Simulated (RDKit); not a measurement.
**One shape, several levels: C2H8NSi+ (SMILES C1C[SiH2][NH2+]1)**

Wanted: a comparison of 3 runs (MMFF94, UFF, extended Hückel) of C2H8NSi+. The job is set up through a Python script.

Program for the calculation: RDKit 2026.09.1.

1 further run of the same task is left out (set aside as unsound or not needed).

### 1 The structure to begin with

The species is C2H8NSi+ (12 atoms), meant as a singlet with charge +1. As SMILES, `C1C[SiH2][NH2+]1`. Geometry: relaxed at GFN2-xTB.

Bond lengths: C1–C2 1.536 Å, C2–Si3 1.905 Å, C1–N4 1.494 Å, Si3–N4 1.947 Å, C1–H5 1.088 Å, C1–H6 1.088 Å, C2–H7 1.088 Å, C2–H8 1.088 Å, Si3–H9 1.455 Å, Si3–H10 1.455 Å, N4–H11 1.019 Å, N4–H12 1.019 Å. Some angles: C1–C2–Si3 92.6°, C2–C1–N4 100.7°, C2–Si3–N4 74.5°, C1–N4–Si3 92.2°, C1–C2–H7 113.0°, C1–C2–H8 112.9°, Si3–C2–H7 115.9°, Si3–C2–H8 115.8°, C2–C1–H5 112.9°, C2–C1–H6 112.9°.

### 2 A single-point energy at MMFF94 (run 1)

mol.xyz reads:

```xyz
12

C     -1.024200     0.012520    -0.339770
C     -0.464410    -0.571970     0.966200
Si     1.319060    -0.066630     0.528410
N      0.227000     0.537060    -0.966240
H     -1.739830     0.814750    -0.172790
H     -1.489130    -0.738960    -0.974420
H     -0.644400    -1.640780     1.064480
H     -0.884320    -0.103830     1.854590
H      1.877200     1.152150     1.093460
H      2.222660    -1.049520    -0.050750
H      0.186750     1.542370    -1.129150
H      0.413620     0.112840    -1.874010
```

run.py reads:

```python
import json
import numpy as np
from rdkit import Chem
from rdkit.Chem import AllChem
from rdkit.Chem import rdDetermineBonds

m = Chem.MolFromXYZFile("mol.xyz")
rdDetermineBonds.DetermineBonds(m, charge=1)
print("perceived SMILES:", Chem.MolToSmiles(Chem.RemoveHs(m)))
symbols = [a.GetSymbol() for a in m.GetAtoms()]
start = m.GetConformer().GetPositions().copy()

props = AllChem.MMFFGetMoleculeProperties(m, mmffVariant="MMFF94")
ff = AllChem.MMFFGetMoleculeForceField(m, props)
e = ff.CalcEnergy()
g = np.array(ff.CalcGrad()).reshape(-1, 3)
print(f"MMFF94 energy {e:.5f} kcal/mol, gradient norm {np.linalg.norm(g):.4f} kcal/mol/angstrom")
print("atom  type  charge   gradient")
for i, a in enumerate(symbols):
    print(f"{a:<2}{i + 1:<3} {props.GetMMFFAtomType(i):4d} {props.GetMMFFPartialCharge(i):8.4f}  " + " ".join(f"{c:9.4f}" for c in g[i]))
names = ["Bond", "Angle", "StretchBend", "Oop", "Torsion", "VdW", "Ele"]
terms = []
for name in names:
    for other in names:
        getattr(props, f"SetMMFF{other}Term")(other == name)
    terms.append(AllChem.MMFFGetMoleculeForceField(m, props).CalcEnergy())
    print(f"{name:<12} {terms[-1]:11.5f} kcal/mol")
json.dump(dict(symbols=symbols, start=start.tolist(), energy=e, gradient=g.tolist(), charges_other=[props.GetMMFFPartialCharge(i) for i in range(len(symbols))], atom_types=[str(props.GetMMFFAtomType(i)) for i in range(len(symbols))], energy_term_names=names, energy_terms=terms), open("results.json", "w"))
```

Command:

```
$ python run.py
```

Standard output:

```text
perceived SMILES: C1C[SiH2][NH2+]1
MMFF94 energy -21.36539 kcal/mol, gradient norm 109.3504 kcal/mol/angstrom
atom  type  charge   gradient
C 1     20   0.4720   -16.9219   -0.6133   -3.5652
C 2     20  -0.1130   -15.9915   -4.7151    3.8206
Si3     19   1.0980    67.8997  -18.4107   56.6695
N 4     34  -0.9570    -8.2459   17.0421  -35.7590
H 5      5   0.0000     5.3690   -4.1508    0.7672
H 6      5   0.0000     4.2420    2.9741    4.4921
H 7      5   0.0000    -4.0590    5.8200    0.7462
H 8      5   0.0000    -2.4106   -4.7298   -4.6491
H 9      5  -0.2000     0.7208   -7.7375   -1.4358
H 10     5  -0.2000    -1.2020    5.4349    5.3125
H 11    36   0.4500   -12.6435   -8.3396  -19.8810
H 12    36   0.4500   -16.7569   17.4257   -6.5180
Bond             7.46105 kcal/mol
Angle           12.57077 kcal/mol
StretchBend      0.74385 kcal/mol
Oop              0.00000 kcal/mol
Torsion          6.91001 kcal/mol
VdW              1.00218 kcal/mol
Ele            -50.05324 kcal/mol
```

It took 0.24 s on 1 thread of Intel Xeon Platinum 8488C (Sapphire Rapids), shared host.

### 3 A single-point energy at UFF (run 2)

mol.sdf reads:

```

     RDKit          3D

 12 12  0  0  0  0  0  0  0  0999 V2000
   -1.0242    0.0125   -0.3398 C   0  0  0  0  0  0  0  0  0  0  0  0
   -0.4644   -0.5720    0.9662 C   0  0  0  0  0  0  0  0  0  0  0  0
    1.3191   -0.0666    0.5284 Si  0  0  0  0  0  4  0  0  0  0  0  0
    0.2270    0.5371   -0.9662 N   0  0  0  0  0  0  0  0  0  0  0  0
   -1.7398    0.8148   -0.1728 H   0  0  0  0  0  0  0  0  0  0  0  0
   -1.4891   -0.7390   -0.9744 H   0  0  0  0  0  0  0  0  0  0  0  0
   -0.6444   -1.6408    1.0645 H   0  0  0  0  0  0  0  0  0  0  0  0
   -0.8843   -0.1038    1.8546 H   0  0  0  0  0  0  0  0  0  0  0  0
    1.8772    1.1522    1.0935 H   0  0  0  0  0  0  0  0  0  0  0  0
    2.2227   -1.0495   -0.0508 H   0  0  0  0  0  0  0  0  0  0  0  0
    0.1868    1.5424   -1.1292 H   0  0  0  0  0  0  0  0  0  0  0  0
    0.4136    0.1128   -1.8740 H   0  0  0  0  0  0  0  0  0  0  0  0
  2  1  1  0
  3  2  1  0
  4  3  1  0
  4  1  1  0
  5  1  1  0
  6  1  1  0
  7  2  1  0
  8  2  1  0
  9  3  1  0
 10  3  1  0
 11  4  1  0
 12  4  1  0
M  CHG  1   4   1
M  END
$$$$
```

run.py reads:

```python
import json
import numpy as np
from rdkit import Chem
from rdkit.Chem import AllChem

mol = Chem.MolFromMolFile("mol.sdf", removeHs=False)
symbols = [a.GetSymbol() for a in mol.GetAtoms()]
start = mol.GetConformer().GetPositions().copy()

ff = AllChem.UFFGetMoleculeForceField(mol)
e = ff.CalcEnergy()
g = np.array(ff.CalcGrad()).reshape(-1, 3)
print(f"UFF energy {e:.5f} kcal/mol, gradient norm {np.linalg.norm(g):.4f} kcal/mol/angstrom")
json.dump(dict(symbols=symbols, start=start.tolist(), energy=e, gradient=g.tolist()), open("results.json", "w"))
```

Command:

```
$ python run.py
```

Standard output:

```text
UFF energy 78.64884 kcal/mol, gradient norm 205.8907 kcal/mol/angstrom
```

Run time: 0.24 s. Hardware: 1 thread of Intel Xeon Platinum 8488C (Sapphire Rapids), shared host.

### 4 Energy and one-electron properties at extended Hückel (run 3)

mol.xyz is that of step 2.

ff.py reads:

```python
import json
import numpy as np
from rdkit import Chem
from rdkit.Chem import AllChem
from rdkit.Chem import rdDetermineBonds
from rdkit.Chem import rdEHTTools

molecule = Chem.MolFromXYZFile("mol.xyz")
symbols = [a.GetSymbol() for a in molecule.GetAtoms()]
start = molecule.GetConformer().GetPositions().copy()

molecule.GetAtomWithIdx(0).SetFormalCharge(1)  # sets the electron count
ok, res = rdEHTTools.RunMol(molecule, keepOverlapAndHamiltonianMatrices=True)
if not ok:
    raise RuntimeError("the extended Hueckel run failed")
eps = np.array(res.GetOrbitalEnergies())
nel = res.numElectrons
homo = (nel + 1) // 2 - 1
print(f"{res.numOrbitals} orbitals, {nel} valence electrons, sum of one-electron energies {res.totalEnergy:.4f} eV")
for i in range(max(0, homo - 8), min(len(eps), homo + 6)):
    print(f"{i + 1:4d} {eps[i]:10.4f} eV", "(HOMO)" if i == homo else "(LUMO)" if i == homo + 1 else "")
q = np.array(res.GetAtomicCharges())
print("Mulliken charges:", " ".join(f"{a}{i + 1}={c:+.3f}" for i, (a, c) in enumerate(zip(symbols, q))))
op = res.GetReducedOverlapPopulationMatrix()
pairs = [(k, i, op[i * (i + 1) // 2 + k]) for i in range(len(symbols)) for k in range(i) if abs(op[i * (i + 1) // 2 + k]) > 0.1]
print("reduced overlap populations above 0.1")
for k, i, p in pairs:
    print(f"  {symbols[k]}{k + 1}-{symbols[i]}{i + 1} {p:7.3f}")
json.dump(dict(symbols=symbols, start=start.tolist(), energy=res.totalEnergy * 23.060548, homo=eps[homo], lumo=eps[homo + 1] if homo + 1 < len(eps) else None, orbital_energies=eps.round(4).tolist(), charges_mulliken=q.tolist(), bond_orders=[[k + 1, i + 1, round(p, 4)] for k, i, p in pairs], nel=nel), open("results.json", "w"))
```

Command:

```
$ python ff.py
```

Standard output:

```text
24 orbitals, 24 valence electrons, sum of one-electron energies -429.9362 eV
   4   -18.8963 eV
   5   -16.8938 eV
   6   -16.0800 eV
   7   -15.7568 eV
   8   -15.1279 eV
   9   -14.5992 eV
  10   -14.4505 eV
  11   -13.4070 eV
  12   -12.9252 eV (HOMO)
  13    -3.3042 eV (LUMO)
  14    -0.2728 eV
  15     0.6970 eV
  16     3.3196 eV
  17     3.4111 eV
Mulliken charges: C1=+0.241 C2=-0.390 Si3=+1.295 N4=-0.292 H5=+0.010 H6=+0.010 H7=+0.031 H8=+0.031 H9=-0.190 H10=-0.190 H11=+0.223 H12=+0.223
reduced overlap populations above 0.1
  C1-C2   0.738
  C2-Si3   0.636
  C1-N4   0.626
  Si3-N4   0.408
  C1-H5   0.804
  C1-H6   0.805
  C2-H7   0.795
  C2-H8   0.795
  Si3-H9   0.754
  Si3-H10   0.754
  N4-H11   0.729
  N4-H12   0.729
```

Run time: 0.22 s. Hardware: 1 thread of Intel Xeon Platinum 8488C (Sapphire Rapids), shared host.

Atomic charges (e):

```csv
atom,Mulliken
C1,+0.241
C2,-0.390
Si3,+1.295
N4,-0.292
H5,+0.010
H6,+0.010
H7,+0.031
H8,+0.031
H9,-0.190
H10,-0.190
H11,+0.223
H12,+0.223
```

### 5 The series

```csv
run,level,task,energy (Eh),largest force (eV/Å),wall time
1,MMFF94,energy,-0.034048,3.917,0.24 s
2,UFF,energy,0.125335,6.319,0.24 s
3,extended Hückel,properties,-15.799864,–,0.22 s
```

### 6 Results

```
                      quantity         value
run 3: sum of orbital energies  -15.79986 Eh
            run 3: HOMO energy     -12.93 eV
            run 3: LUMO energy      -3.30 eV
          run 3: HOMO–LUMO gap       9.62 eV
```

**Reading.** Force-field and semi-empirical energies have zeros of their own, so their totals don't compare. All runs together took 0.7 s, the longest 0.24 s.
